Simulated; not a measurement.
# B4Pd: a trial structure relaxed, part 2 of 2

Where does this trial cell of B4Pd go when cell and atoms are let free?

DFT PBE, scalar-relativistic, plane waves, PAW. The steps go on from the part before.

### 5 Full relaxation

The end of the coarse run is made exact in the group found at a tolerance of 0.06 Å and reduced to its primitive cell.

input.yaml reads:

```yaml
crystal:
  lattice:
    - [-2.3670810264, 2.3670810264, 2.3670810264]
    - [2.3670810264, -2.3670810264, 2.3670810264]
    - [2.3670810264, 2.3670810264, -2.3670810264]
  atoms:
    - { symbol: B, position: [0.5, 0.5, 0.5] }
    - { symbol: B, position: [0.0, 0.0, 0.5] }
    - { symbol: B, position: [0.0, 0.5, 0.0] }
    - { symbol: B, position: [0.5, 0.0, 0.0] }
    - { symbol: Pd, position: [0.0, 0.0, 0.0] }
basis:
  ecutwfc: 420
kpoints:
  mp_grid: { grid: [12, 12, 12] }
hamiltonian:
  xc: pbe
scf:
  occupations: { method: gaussian, width: 0.1 }
output:
  forces: true
  stress: true
  eigenvalues: true
relax:
  adjacent_minimum: "off"
  f_tol: 0.01
  max_steps: 80
  cell: { stress_tol: 0.05 }
```

Run with:

```sh
> dft run input.yaml --threads 1 --pin off --max-ram 2560MiB --backend cpu --events-out ev --progress --plain --runs-dir out
```

Standard output:

```text
Warning: RAYON_NUM_THREADS=1 ignored (pool sized by the plan → 1); use --threads N
Engine: dft, x86_64-unknown-linux-gnu
Pseudopotentials: kind: paw
Pseudopotential: B, paw, valence charge 3, recommended cutoff 420 eV (normal), B.paw
Pseudopotential: Pd, paw, valence charge 18, recommended cutoff 420 eV (normal), Pd.paw
Functional definition: PBE
  parameter kappa = 0.804
  parameter beta = 0.06672455060314922
  exchange = pbe_x(kappa = kappa, mu = beta*pi^2/3)
  correlation = pbe_c(beta = beta)
Crystal: 5 atoms, lattice volume = 53.052 Å³
Basis set: ecut = 420 eV, 1055 PW (Γ), exchange–correlation on 60×60×60 points (8 copies of the dense FFT grid, shifted against one another)
Bands: 20, of which v1, the nominal top of the filled ones, is band 15 counted from 1 (14 counted from 0)
Symmetry: 48 space group operations
Space group: Im-3m (ITA 229), of the structure as read, at distance tolerance 3.8e-5 Å
k-points: 72 of 1728
Non-local potential: B, projectors of the file, l = 0: 2, l = 1: 2, l = 2: 1
Non-local potential: Pd, projectors of the file, l = 0: 2, l = 1: 2, l = 2: 2, l = 3: 1
PAW form: soft (Blöchl's): semilocal exchange-correlation on the pseudo side does not see the compensation charge
PAW one-centre angular grid: B, 110 points (default); XC on 64 Gauss nodes
PAW one-centre angular grid: Pd, 590 points (default); XC on 64 Gauss nodes
Initial density: superposition of atomic densities (neutral atoms: chi_scale 0, normalization atom), corrected by the library's trained network
Initial wavefunctions: pseudopotential atomic-orbital guess
Functional: x = pbe(κ = 0.804, μ = 0.2195149727645171), c = pbe(β = 0.06672455060314922)
SCF iter   1: F=—  HF=-7588.791736 eV  |F-HF|=—  |Δ(HF+E_count)|=         —  Δρ=2.10e-2  dr2=3.14e-1  ethr=1.77e-3  ⟨swp⟩=5.0  Hψ=6707  notcnv=0
preconditioner: auto → Kerker (q_TF=auto, 2.481 Å⁻¹)  [metal: Δε(μ)=0.067 eV  Ē_g=8.877 eV  σ=0.100 eV  W_gap=0.35  n_scr=12 (ndim 8)  ℏωp=23.9 eV  f_vac=0.000  D(μ)=2.34/eV (n_scr^D=18)]
SCF iter   2: F=—  HF=-7588.731744 eV  |F-HF|=—  |Δ(HF+E_count)|=   6.00e-2  Δρ=7.38e-3  dr2=1.20e-2  ethr=1.05e-3  ⟨swp⟩=2.7  Hψ=3052  notcnv=0  defer=24
SCF iter   3: F=—  HF=-7588.729963 eV  |F-HF|=—  |Δ(HF+E_count)|=   1.78e-3  Δρ=3.34e-3  dr2=2.64e-3  ethr=4.00e-5  ⟨swp⟩=2.8  Hψ=2554  notcnv=0  defer=24
SCF iter   4: F=—  HF=-7588.729444 eV  |F-HF|=—  |Δ(HF+E_count)|=   5.19e-4  Δρ=4.25e-4  dr2=4.42e-5  ethr=8.81e-6  ⟨swp⟩=2.2  Hψ=2523  notcnv=0  defer=24
SCF iter   5: F=—  HF=-7588.729443 eV  |F-HF|=—  |Δ(HF+E_count)|=   1.29e-6  Δρ=4.69e-5  dr2=1.80e-6  ethr=1.47e-7  ⟨swp⟩=2.1  Hψ=2280  notcnv=0  defer=24
SCF iter   6: F=-7588.729443 eV  HF=-7588.729443 eV  |F-HF|=1.05e-8  |Δ(HF+E_count)|=   1.06e-7  Δρ=8.18e-6  dr2=4.72e-8  ethr=3.33e-10  ⟨swp⟩=7.2  Hψ=6525  notcnv=0
SCF 1 converged in 6 iterations: F = -7588.729443 eV  dr2 = 4.72e-8
relax step   1: F+E_penalty+E_count = -7588.72944292 eV  Δ(F+E_penalty+E_count) = +0.000e0 eV  max|allowed force component| = 1.134e-30 eV/Å  Δτ_max = 0.0000 Å  P = +0.420 GPa  Ω = 53.052 Å³  (6 SCF iters, dr2 threshold 1.00e-7 eV, accepted)
Crystal: 5 atoms, lattice volume = 53.145 Å³
Initial density: handed on by an earlier stage of this run
Initial wavefunctions: those handed on with the density
iter 1 solved again at ethr=4.98e-7 eV; its pass at ethr=3.10e-3 eV (dr2=1.49e-4 eV) is discarded
SCF iter   1: F=—  HF=-7588.729506 eV  |F-HF|=—  |Δ(HF+E_count)|=         —  Δρ=4.43e-4  dr2=1.62e-4  ethr=4.98e-7  ⟨swp⟩=1.0  Hψ=6951  notcnv=0
preconditioner: auto → Kerker (q_TF=auto, 2.480 Å⁻¹)  [metal: Δε(μ)=0.024 eV  Ē_g=8.733 eV  σ=0.100 eV  W_gap=0.13  n_scr=12 (ndim 8)  ℏωp=23.9 eV  f_vac=0.000  D(μ)=2.31/eV (n_scr^D=18)]
SCF iter   2: F=—  HF=-7588.729479 eV  |F-HF|=—  |Δ(HF+E_count)|=   2.69e-5  Δρ=1.78e-4  dr2=8.06e-6  ethr=4.98e-7  ⟨swp⟩=2.5  Hψ=2205  notcnv=0
SCF iter   3: F=—  HF=-7588.729478 eV  |F-HF|=—  |Δ(HF+E_count)|=   1.63e-6  Δρ=8.04e-5  dr2=2.48e-6  ethr=1.47e-9  ⟨swp⟩=5.3  Hψ=6545  notcnv=0
SCF iter   4: F=-7588.729477 eV  HF=-7588.729477 eV  |F-HF|=1.52e-7  |Δ(HF+E_count)|=   6.06e-7  Δρ=2.95e-5  dr2=3.02e-7  ethr=1.47e-9  ⟨swp⟩=2.4  Hψ=5267  notcnv=0
SCF 2 converged in 4 iterations: F = -7588.729477 eV  dr2 = 3.02e-7
relax step   2: F+E_penalty+E_count = -7588.72947683 eV  Δ(F+E_penalty+E_count) = -3.391e-5 eV  max|allowed force component| = 1.364e-29 eV/Å  Δτ_max = 0.0000 Å  P = +0.097 GPa  Ω = 53.145 Å³  energy of the carried Pulay correction = -1.165e-4 eV  (4 SCF iters, dr2 threshold 4.42e-7 eV, accepted)
Crystal: 5 atoms, lattice volume = 53.174 Å³
iter 1 solved again at ethr=5.25e-8 eV; its pass at ethr=3.10e-3 eV (dr2=1.58e-5 eV) is discarded
SCF iter   1: F=—  HF=-7588.729449 eV  |F-HF|=—  |Δ(HF+E_count)|=         —  Δρ=1.42e-4  dr2=1.68e-5  ethr=5.25e-8  ⟨swp⟩=1.0  Hψ=6926  notcnv=0
preconditioner: auto → Kerker (q_TF=auto, 2.480 Å⁻¹)  [metal: Δε(μ)=0.024 eV  Ē_g=8.727 eV  σ=0.100 eV  W_gap=0.13  n_scr=12 (ndim 8)  ℏωp=23.9 eV  f_vac=0.000  D(μ)=2.31/eV (n_scr^D=18)]
SCF iter   2: F=—  HF=-7588.729450 eV  |F-HF|=—  |Δ(HF+E_count)|=   9.77e-7  Δρ=6.87e-5  dr2=1.26e-6  ethr=5.25e-8  ⟨swp⟩=2.6  Hψ=2153  notcnv=0
SCF iter   3: F=—  HF=-7588.729450 eV  |F-HF|=—  |Δ(HF+E_count)|=   2.63e-7  Δρ=3.06e-5  dr2=4.07e-7  ethr=4.20e-9  ⟨swp⟩=2.4  Hψ=2529  notcnv=0
SCF iter   4: F=-7588.729450 eV  HF=-7588.729450 eV  |F-HF|=4.00e-11  |Δ(HF+E_count)|=   1.02e-7  Δρ=3.85e-6  dr2=6.35e-9  ethr=7.87e-11  ⟨swp⟩=3.0  Hψ=6084  notcnv=0
SCF 3 converged in 4 iterations: F = -7588.729450 eV  dr2 = 6.35e-9
relax step   3: F+E_penalty+E_count = -7588.72944998 eV  Δ(F+E_penalty+E_count) = +2.685e-5 eV  max|allowed force component| = 1.703e-29 eV/Å  Δτ_max = 0.0000 Å  P = -0.002 GPa  Ω = 53.174 Å³  energy of the carried Pulay correction = -1.515e-4 eV  (4 SCF iters, dr2 threshold 2.36e-8 eV, accepted)
Initial wavefunctions: pseudopotential atomic-orbital guess (no wavefunctions were taken with the density)
iter 1 solved again at ethr=3.78e-9 eV; its pass at ethr=3.10e-3 eV (dr2=1.14e-6 eV) is discarded
SCF iter   1: F=—  HF=-7588.729586 eV  |F-HF|=—  |Δ(HF+E_count)|=         —  Δρ=6.21e-6  dr2=8.67e-9  ethr=3.78e-9  ⟨swp⟩=3.6  Hψ=11062  notcnv=0
preconditioner: auto → Kerker (q_TF=auto, 2.480 Å⁻¹)  [metal: Δε(μ)=0.024 eV  Ē_g=8.725 eV  σ=0.100 eV  W_gap=0.13  n_scr=12 (ndim 8)  ℏωp=23.9 eV  f_vac=0.000  D(μ)=2.31/eV (n_scr^D=18)]
SCF iter   2: F=—  HF=-7588.729590 eV  |F-HF|=—  |Δ(HF+E_count)|=   4.39e-6  Δρ=3.32e-6  dr2=2.82e-9  ethr=2.89e-11  ⟨swp⟩=2.1  Hψ=2145  notcnv=0
SCF iter   3: F=—  HF=-7588.729590 eV  |F-HF|=—  |Δ(HF+E_count)|=   2.92e-9  Δρ=1.65e-6  dr2=9.28e-10  ethr=9.40e-12  ⟨swp⟩=1.4  Hψ=1753  notcnv=0
SCF iter   4: F=-7588.729590 eV  HF=-7588.729590 eV  |F-HF|=3.09e-11  |Δ(HF+E_count)|=  8.11e-10  Δρ=2.97e-7  dr2=3.36e-11  ethr=1.00e-12  ⟨swp⟩=3.1  Hψ=5920  notcnv=0
SCF 4 converged in 4 iterations: F = -7588.729590 eV  dr2 = 3.36e-11
relax step   4: F+E_penalty+E_count = -7588.72959002 eV  Δ(F+E_penalty+E_count) = -1.400e-4 eV  max|allowed force component| = 1.183e-29 eV/Å  Δτ_max = 0.0000 Å  P = -0.000 GPa  Ω = 53.174 Å³  stress off target by 3.36e-5 GPa  SCF on the basis re-selected at this cell (its energy is not comparable with the rows above)  (4 SCF iters)
basis re-selected at this cell: Δ(F+E_penalty+E_count) = -1.400e-4 eV, ΔP = +0.002 GPa vs the last step (what re-selecting the basis moved, of the pressure what is left beyond the Pulay correction that the steps carried, after the strain that the cell walked since its last selection, with what the two solves' SCF thresholds leave and, on support functions, any second-order correction that the steps lacked; it is no measure of the basis error at this ecutwfc). This SCF's stress stands 3.36e-5 GPa from its target on what of the cell is left free (relax.cell.stress_tol is 5.00e-2 GPa) and its largest allowed force component is 1.18e-29 eV/Å (relax.f_tol is 1.00e-2 eV/Å): within both
SCF converged after 4 iterations
Free energy (F): -7588.729590 eV
Harris-Foulkes:  -7588.729590 eV  (|F-HF|=3.09e-11)
Internal energy: -7588.718018 eV  (E = F + TS)
E sigma→0 (E₀):  -7588.723804 eV
Entropy (-TS):   -0.011572 eV (-2.314 meV/atom)
Fermi energy:    11.057067 eV
--- Per-component energies (eV) ---
  E_band       = -295.946084
  E_kinetic    = 684.175141
  E_local      = -3082.203678  (includes V_loc(G=0)·N_el)
  E_nonlocal   = 259.819181
  E_hartree    = 1267.157296
  E_xc         = -291.005856
  E_vxc        = -356.462092  (∫ρ·V_xc dr)
  E_paw        = -4061.133541  (= ΣΔE_a)
  E_vpaw       = -335.589590  (= ΣTr[D̂ρ^β])
  E_aug_tail   = 0.000186  (compensation charges beyond the density's cutoff)
  E_ewald      = -2365.526746
  E_smearing   = -0.011572  (= −TS)
  E_closure    = -0.000000  (closes the sum)
  Σ components = -7588.729590   (vs F -7588.729590, Δ=0.00e0)
--- Forces (eV/Å), atoms counted from 1 ---
  atom   1  B      0.00000000    -0.00000000     0.00000000
  atom   2  B      0.00000000     0.00000000    -0.00000000
  atom   3  B      0.00000000    -0.00000000    -0.00000000
  atom   4  B      0.00000000    -0.00000000     0.00000000
  atom   5  Pd     0.00000000    -0.00000000    -0.00000000
  max |Σ_I F_I| component: 1.71e-29 eV/Å
--- Stress (GPa, compression-positive) ---
       -0.000034      -0.000000       0.000000
        0.000000      -0.000034      -0.000000
        0.000000      -0.000000      -0.000034
  P = ⅓ Tr σ = -0.0000 GPa (-0.000 kbar)
--- Band table (eV; the first three rows and the last of 72) ---
  k-point 0: bands = ["-76.5609", "-42.3020", "-42.3020", "-42.3020", "-1.5719", "2.9326", "2.9326", "2.9326", "5.3378", "5.3378", "8.0489", "8.0489", "8.0489", "8.8457", "8.8457", "8.8457", "13.1108", "13.1108", "13.1108", "16.8286"]
  k-point 1: bands = ["-76.5609", "-42.3019", "-42.3019", "-42.3018", "-1.4892", "2.8815", "2.8963", "2.9636", "5.2575", "5.2990", "7.6745", "7.8922", "8.0601", "8.9174", "8.9593", "8.9736", "13.1382", "13.2679", "13.3039", "16.5520"]
  k-point 2: bands = ["-76.5610", "-42.3019", "-42.3017", "-42.3016", "-1.2439", "2.7498", "2.7869", "3.0546", "5.0821", "5.2048", "6.7361", "7.4900", "8.0271", "9.1826", "9.3096", "9.3194", "13.2278", "13.6028", "13.6854", "15.9358"]
  k-point 71: bands = ["-76.5611", "-42.3001", "-42.3001", "-42.3001", "3.0449", "3.0449", "3.3551", "3.3551", "3.3551", "3.7416", "3.7416", "3.7416", "3.7854", "9.3548", "9.3548", "13.7626", "14.1259", "14.1259", "14.1259", "19.2671"]
--- Relaxed structure (3 steps of the walk, 3 accepted, 1 SCFs on fresh bases) ---
  F+E_penalty+E_count = -7588.72959002 eV   max|allowed force component| = 1.183e-29 eV/Å   (the final SCF, on the basis selected at the relaxed cell)
  cell:  # Å, volume = 53.1735 Å³
    - [-2.3688917741132687, 2.3688917741132687, 2.3688917741132687]
    - [2.3688917741132687, -2.3688917741132687, 2.3688917741132687]
    - [2.3688917741132687, 2.3688917741132687, -2.3688917741132687]
  atoms:
    - { symbol: B, position: [0.5, 0.5, 0.5] }
    - { symbol: B, position: [0.0, 0.0, 0.5] }
    - { symbol: B, position: [0.0, 0.5, 0.0] }
    - { symbol: B, position: [0.5, 0.0, 0.0] }
    - { symbol: Pd, position: [7.614545726125574e-38, 3.35702146365327e-37, 3.3636428077816256e-37] }
```

Wall time 7.7 s (1 thread of Intel Xeon 6975P-C (Granite Rapids), shared host); peak memory 0.43 GiB.

The steps of the relaxation:

```
step  E - E(step 1) (eV/cell)  largest force component (eV/Å)  pressure (GPa)  volume (Å³)
   1                   0.0000                          0.0000            0.42        53.05
   2                   0.0000                          0.0000            0.10        53.15
   3                   0.0000                          0.0000            0.00        53.17
   4                  -0.0001                          0.0000            0.00        53.17
```

Step 1 is the start. Step 4 repeats the geometry before it on a plane-wave basis chosen anew for that cell, so its energy need not be comparable with the rows above.

Lengths and angles in the start's conventional setting:

|  | before | after | change |
| --- | --- | --- | --- |
| a (Å) | 4.734 | 4.738 | +0.1 % |
| b (Å) | 4.734 | 4.738 | +0.1 % |
| c (Å) | 4.734 | 4.738 | +0.1 % |
| volume (Å³/atom) | 10.61 | 10.63 | +0.2 % |
| shortest distance (Å) | 2.050 | 2.052 | +0.1 % |
| space group (0.01 Å) | Im-3m | Im-3m | same |

The run keeps the 48 symmetry operations of the start, so it could not have lowered the symmetry.

### 6 What came out

This closing draws on all 2 parts. Changes of volume or cell count from the first structure of part 1.

| quantity | value |
| --- | --- |
| symmetry at the end (tolerance 0.05 Å) | space group Im-3m (No. 229) |
| conventional cell | a = 4.738 Å, b = 4.738 Å, c = 4.738 Å, α = 90.00°, β = 90.00°, γ = 90.00° |
| volume | 10.63 Å³/atom |
| energy over the elements | +1.56 eV/atom |
| gap on the mesh | none (metal) |

**Reading.** The symmetry goes from space group I-43m (No. 217) to space group Im-3m (No. 229), and the volume per atom shrinks by 2.6 % from the first guess. With a positive formation energy it can't be a ground state. No finished test with a distortion of lower symmetry is shown, so the end may be a saddle point. Other magnetic orders were not searched.
